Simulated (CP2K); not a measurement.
# PM6 run of SiCNClF2 (SMILES N#C[Si](F)(F)Cl)

What is the energy change on altering one bond length of SiCNClF2 at PM6? 

Program for the calculation: CP2K 2026.2.

3 further runs of the same task are left out: 3 that didn't finish.

## (1) The system as given

The species is SiCNClF2 (6 atoms), meant as a singlet with charge 0. SMILES: `N#C[Si](F)(F)Cl`. Geometry: relaxed at PBE0-D4/def2-TZVP.

Bond lengths: N1–C2 1.150 Å, C2–Si3 1.827 Å, Si3–F4 1.567 Å, Si3–F5 1.567 Å, Si3–Cl6 1.998 Å. Angles: N1–C2–Si3 179.1°, C2–Si3–F4 108.2°, C2–Si3–F5 108.2°, C2–Si3–Cl6 110.3°, F4–Si3–F5 108.8°, F4–Si3–Cl6 110.6°, F5–Si3–Cl6 110.6°.

## (2) A single-point energy at PM6

molecule.xyz

```xyz
6

N      1.925400    -1.092200     1.077400
C      1.030100    -0.609300     0.540000
Si    -0.394400     0.176700    -0.290300
F     -1.487900    -0.920300    -0.527700
F      0.087600     0.719200    -1.679000
Cl    -1.118900     1.661900     0.833400
```

calc.inp

```
&global
    project_name calc
    run_type ENERGY
    print_level MEDIUM
&end global

&force_eval
    method QUICKSTEP
    &dft
        ! Quickstep
        &qs
            method PM6
            eps_default 1.0E-10
            &se
                &coulomb
                    cutoff [angstrom] 50
                    rc_range [angstrom] 0
                &end coulomb
                &exchange
                    cutoff [angstrom] 50
                    rc_range [angstrom] 0
                &end exchange
            &end se
        &end qs
        &poisson
            periodic NONE
            poisson_solver ANALYTIC
        &end poisson
        &scf
            scf_guess ATOMIC
            eps_scf 1.0E-07
            max_scf 100
            added_mos 8
            &diagonalization
                algorithm STANDARD
            &end diagonalization
            &mixing
                method DIRECT_P_MIXING
                alpha 0.4
            &end mixing
        &end scf
        ! extra output
        &print
            &moments
                periodic F
                reference COM
                max_moment 1
            &end moments
            &mo ON
                energies T
                occupation_numbers T
                ndigits 6
                &each
                    qs_scf 0
                &end each
                add_last NUMERIC
            &end mo
            &hirshfeld OFF
            &end hirshfeld
        &end print
    &end dft
    ! atoms, cell and kinds
    &subsys
        &cell
            abc 11.4 10.8 10.8
            periodic NONE
        &end cell
        &topology
            coord_file_name molecule.xyz
            coord_file_format XYZ
            &center_coordinates
            &end center_coordinates
        &end topology
    &end subsys
&end force_eval
```

Run with:

```sh
OMP_NUM_THREADS=1 cp2k.psmp -i calc.inp -o calc.out
```

The log of the run:

```text
CP2K| version string:                                       CP2K version 2026.2
[...]
 GLOBAL| Method name                                                        CP2K
[...]
 GLOBAL| Run type                                                         ENERGY
[...]
                             - Atoms:                                          6
[...]
                             - Spherical basis functions:                     34
[...]
 Number of electrons:                                                         34
[...]
     1 P_Mix/Diag. 0.40E+00    0.0     0.75983098       -52.6075707678 -5.26E+01
[...]
    16 DIIS/Diag.  0.44E-07    0.0     0.00000006       -57.9400720280 -3.20E-13
  *** SCF run converged in    16 steps ***
  Core-core repulsion energy [eV]:                           2307.16185586877054
  Core Hamiltonian energy [eV]:                             -2605.08729150292720
  Two-electron integral energy [eV]:                        -2557.40820999382140
  Electronic energy [eV]:                                   -3883.79139649983745
  Total energy [eV]:                                        -1576.62954063106736
  Atomic reference energy [eV]:                              1567.71212647392213
  Heat of formation [kcal/mol]:                              -205.64047200055714
[...]
 SE_DIPOLE| Moment [Debye]          1.75086775      -1.36673359       0.45156028
 SE_DIPOLE| Derivative [a.u.]       0.00000000       0.00000000       0.00000000
 ENERGY| Total FORCE_EVAL ( QS ) energy [hartree]            -57.940072028023486
[...]
```

It took 0.3 s on 1 thread of Arm Neoverse V1, shared host.

## (3) The distorted shape

molecule.xyz

```xyz
6

N      1.539796    -1.526205     2.188372
C      0.644496    -1.043305     1.650972
Si    -0.780004    -0.257305     0.820672
F     -1.873504    -1.354305     0.583272
F      0.087600     0.719200    -1.679000
Cl    -1.504504     1.227895     1.944372
```

job.inp

```
&GLOBAL
  PROJECT_NAME job
  RUN_TYPE ENERGY
  PRINT_LEVEL MEDIUM
&END GLOBAL

&FORCE_EVAL
  METHOD QS
  &DFT
    ! Quickstep
    &QS
      METHOD PM6
      EPS_DEFAULT 1.0E-10
      &SE
        &COULOMB
          CUTOFF [angstrom] 50
          RC_RANGE [angstrom] 0
        &END COULOMB
        &EXCHANGE
          CUTOFF [angstrom] 50
          RC_RANGE [angstrom] 0
        &END EXCHANGE
      &END SE
    &END QS
    &POISSON
      PERIODIC NONE
      POISSON_SOLVER ANALYTIC
    &END POISSON
    &SCF
      SCF_GUESS ATOMIC
      EPS_SCF 1.0E-07
      MAX_SCF 100
      ADDED_MOS 8
      &DIAGONALIZATION
        ALGORITHM STANDARD
      &END DIAGONALIZATION
      &MIXING
        METHOD DIRECT_P_MIXING
        ALPHA 0.4
      &END MIXING
    &END SCF
    &PRINT
      &MOMENTS
        PERIODIC F
        REFERENCE COM
        MAX_MOMENT 1
      &END MOMENTS
      &MO ON
        ENERGIES T
        OCCUPATION_NUMBERS T
        NDIGITS 6
        &EACH
          QS_SCF 0
        &END EACH
        ADD_LAST NUMERIC
      &END MO
      &HIRSHFELD OFF
      &END HIRSHFELD
    &END PRINT
  &END DFT
  ! structure
  &SUBSYS
    &CELL
      ABC 11.4 10.8 11.9
      PERIODIC NONE
    &END CELL
    &TOPOLOGY
      COORD_FILE_NAME molecule.xyz
      COORD_FILE_FORMAT XYZ
      &CENTER_COORDINATES
      &END CENTER_COORDINATES
    &END TOPOLOGY
  &END SUBSYS
&END FORCE_EVAL
```

Run with:

```sh
OMP_NUM_THREADS=1 cp2k.psmp job.inp > job.out
```

The log of the run:

```text
CP2K| version string:                                       CP2K version 2026.2
[...]
 GLOBAL| Method name                                                        CP2K
[...]
 GLOBAL| Run type                                                         ENERGY
[...]
                             - Atoms:                                          6
[...]
                             - Spherical basis functions:                     34
[...]
 Number of electrons:                                                         34
[...]
     1 P_Mix/Diag. 0.40E+00    0.0     0.80949940       -52.8767444768 -5.29E+01
[...]
    32 DIIS/Diag.  0.78E-07    0.0     0.00000009       -57.7391606787 -3.55E-14
  *** SCF run converged in    32 steps ***
  Core-core repulsion energy [eV]:                           2079.12510625320419
  Core Hamiltonian energy [eV]:                             -2621.76950831090835
  Two-electron integral energy [eV]:                        -2057.03612545396982
  Electronic energy [eV]:                                   -3650.28757103789258
  Total energy [eV]:                                        -1571.16246478468906
  Atomic reference energy [eV]:                              1567.71212647392213
  Heat of formation [kcal/mol]:                               -79.56669795573298
[...]
 SE_DIPOLE| Moment [Debye]          3.43816035       0.80962859      -5.81204838
 SE_DIPOLE| Derivative [a.u.]       0.00000000       0.00000000       0.00000000
 ENERGY| Total FORCE_EVAL ( QS ) energy [hartree]            -57.739160678744170
[...]
```

Wall time 0.32 s (1 thread of Arm Neoverse V1, shared host).

## (4) What came out

At PM6:

```
                                                          quantity            value
                                         first shape: total energy     -57.94007 Eh
                                        first shape: dipole moment           2.27 D
                                          first shape: HOMO energy        -12.13 eV
                                          first shape: LUMO energy         -0.76 eV
                                        first shape: HOMO–LUMO gap         11.37 eV
                                    first shape: heat of formation  -205.6 kcal/mol
                                     distorted shape: total energy     -57.73916 Eh
                                    distorted shape: dipole moment           6.80 D
                                      distorted shape: HOMO energy         -9.77 eV
                                      distorted shape: LUMO energy         -2.89 eV
                                    distorted shape: HOMO–LUMO gap          6.88 eV
                                distorted shape: heat of formation   -79.6 kcal/mol
energy change with the Si3–F5 bond stretched from 1.567 to 2.820 Å         5.467 eV
```

What this shows: One bond (distorted shape) is far stretched, which a spin-restricted single reference describes badly. With the Si3–F5 bond stretched from 1.567 to 2.820 Å the energy rises by 5.47 eV (126 kcal/mol). The first shape isn't relaxed at this level, so the change isn't measured from a minimum. A restricted reference can't describe the breaking bond well at this length.
